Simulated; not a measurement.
**LiZnF4: one candidate of a structure search**

The task: take a trial cell of LiZnF4 to zero force and stress.

Computed with an electronic-structure code (DFT PBE, scalar-relativistic, plane waves, PAW, unless a step's input says otherwise).

### 1 Starting point

It takes space group P4/mmm (No. 123, tetragonal). Conventional cell: a = 3.471 Å, b = 3.471 Å, c = 4.909 Å, α = 90.00°, β = 90.00°, γ = 90.00°. Around Li (site symmetry 4/mmm) lie 8 F at 2.13 Å. Around Zn (site symmetry 4/mmm) lie 8 F at 2.13 Å. F (site symmetry 2mm) has 2 Li at 2.13 Å and 2 Zn at 2.13 Å as nearest neighbours.

Coordinates:

```
CELL_PARAMETERS angstrom
3.47150 0.00000 0.00000
0.00000 3.47150 0.00000
0.00000 0.00000 4.90944
ATOMIC_POSITIONS crystal
Li 0.00000 0.00000 0.00000
Zn 0.50000 0.50000 0.50000
F 0.50000 0.00000 0.25000
F 0.00000 0.50000 0.75000
F 0.50000 0.00000 0.75000
F 0.00000 0.50000 0.25000
```

A structure generator made this guess: ordered mixture on the cation sites of fluorite (P4/mmm, No. 123). The dimensions are guesses.

### 2 Probe: one point on a coarse mesh

File input.yaml:

```yaml
crystal:
  lattice:
    - [3.4714975, 0.0, 0.0]
    - [0.0, 3.4714975, 0.0]
    - [0.0, 0.0, 4.90943885]
  atoms:
    - { symbol: Li, position: [0.0, 0.0, 0.0] }
    - { symbol: Zn, position: [0.5, 0.5, 0.5] }
    - { symbol: F, position: [0.5, 0.0, 0.25] }
    - { symbol: F, position: [0.0, 0.5, 0.75] }
    - { symbol: F, position: [0.5, 0.0, 0.75] }
    - { symbol: F, position: [0.0, 0.5, 0.25] }
basis:
  ecutwfc: 420
kpoints:
  mp_grid: { grid: [6, 6, 4] }
hamiltonian:
  xc: pbe
scf:
  occupations: { method: gaussian, width: 0.1 }
  lower_state_search: "off"
output:
  forces: true
  stress: true
  eigenvalues: true
```

The run is started by

```bash
> dft run input.yaml --threads 1 --pin off --max-ram 2048MiB --backend cpu --events-out ev --progress --plain --runs-dir out
```

The log of the run, cut to the lines that bear on the results:

```text
[...]
SCF converged after 8 iterations
Free energy (F): -6757.797467 eV
[...]
E sigma→0 (E₀):  -6757.776805 eV
Entropy (-TS):   -0.041324 eV (-6.887 meV/atom)
Fermi energy:    2.614172 eV
[...]
--- Forces (eV/Å), atoms counted from 1 ---
  atom   1  Li    -0.00000000     0.00000000     0.00000000
  atom   2  Zn     0.00000000     0.00000000     0.00000000
  atom   3  F      0.00000000     0.00000000     0.14598252
  atom   4  F      0.00000000     0.00000000    -0.14598252
  atom   5  F      0.00000000     0.00000000    -0.14598252
  atom   6  F      0.00000000     0.00000000     0.14598252
[...]
--- Stress (GPa, compression-positive) ---
        5.459470       0.000000       0.000000
        0.000000       5.459470       0.000000
        0.000000       0.000000       4.001021
  P = ⅓ Tr σ = 4.9733 GPa (49.733 kbar)
--- Band table (eV; the first three rows and the last of 30) ---
  k-point 0: bands = ["-38.7139", "-18.8176", "-18.0813", "-17.4891", "-16.9143", "-2.3207", "-1.9011", "-1.9011", "-1.6825", "-0.8260", "-0.8260", "-0.6643", "-0.3179", "1.2866", "1.2866", "1.4444", "1.9161", "1.9433", "1.9433", "2.6013", "2.6841", "2.6841", "8.2181", "14.4733", [...]
[...]
```

It took 3 s on 1 thread of Arm Neoverse V1, shared host; peak memory 0.34 GiB.

From the probe: pressure 5.0 GPa, largest force 0.15 eV/Å, gap on this mesh none (metal). A guess like this is first relaxed loosely on the coarse mesh.

### 3 Spin check on a coarse mesh

File input.yaml:

```yaml
crystal:
  lattice:
    - [3.4714975, 0.0, 0.0]
    - [0.0, 3.4714975, 0.0]
    - [0.0, 0.0, 4.90943885]
  atoms:
    - { symbol: Li, position: [0.0, 0.0, 0.0] }
    - { symbol: Zn, position: [0.5, 0.5, 0.5] }
    - { symbol: F, position: [0.5, 0.0, 0.25], spin: 1.0 }
    - { symbol: F, position: [0.0, 0.5, 0.75], spin: 1.0 }
    - { symbol: F, position: [0.5, 0.0, 0.75], spin: 1.0 }
    - { symbol: F, position: [0.0, 0.5, 0.25], spin: 1.0 }
basis:
  ecutwfc: 420
kpoints:
  mp_grid: { grid: [6, 6, 4] }
hamiltonian:
  xc: pbe
scf:
  occupations: { method: gaussian, width: 0.1 }
  lower_state_search: "off"
output:
  forces: true
  stress: true
  eigenvalues: true
  populations: true
magnetization:
  spin_polarized: true
```

The run is started by

```bash
> dft run input.yaml --threads 1 --pin off --max-ram 2048MiB --backend cpu --events-out ev --progress --plain --runs-dir out
```

The log of the run, cut to the lines that bear on the results:

```text
[...]
SCF converged after 20 iterations
Magnetization: 0.9927 μB (21.9964 up, 21.0036 down)
Absolute magnetization: 1.0648 μB (∫|ρ↑−ρ↓|, with the PAW one-centre terms)
Spin contamination: 0.0013 ħ² per cell (⟨S²⟩ above its minimum at these occupations)
[...]
        0.000000       0.000000       4.978471
  P = ⅓ Tr σ = 5.2283 GPa (52.283 kbar)
--- Band table (eV; the first three rows and the last of 60) ---
[...]
--- Löwdin populations: 6 sites ---
  site symbol       q [e]    m [muB]
     0     Li      2.2552    -0.0054
     1     Zn     10.3783     0.0656
     2      F      7.5492     0.2365
     3      F      7.5492     0.2365
     4      F      7.5492     0.2365
     5      F      7.5492     0.2365
  spilling = 0.003948 (of n_electrons = 43.000000)
```

Wall time 13 s (1 thread of Arm Neoverse V1, shared host); peak memory 0.37 GiB.

Site by site:

```csv
atom,moment in the atom's sphere (μB),Löwdin electrons
Li1,0.00,2.26
Zn2,0.08,10.38
F3,0.23,7.55
F4,0.23,7.55
F5,0.23,7.55
F6,0.23,7.55
```

The Löwdin counts miss 0.17 of the 43 electrons, which the atomic orbitals do not span, so they are no charges.

The same cell is solved with trial moments on F. The largest site moment that stays is 0.23 μB and the cell's total 0.99 μB. 

(Part 1 of 3 ends here.)
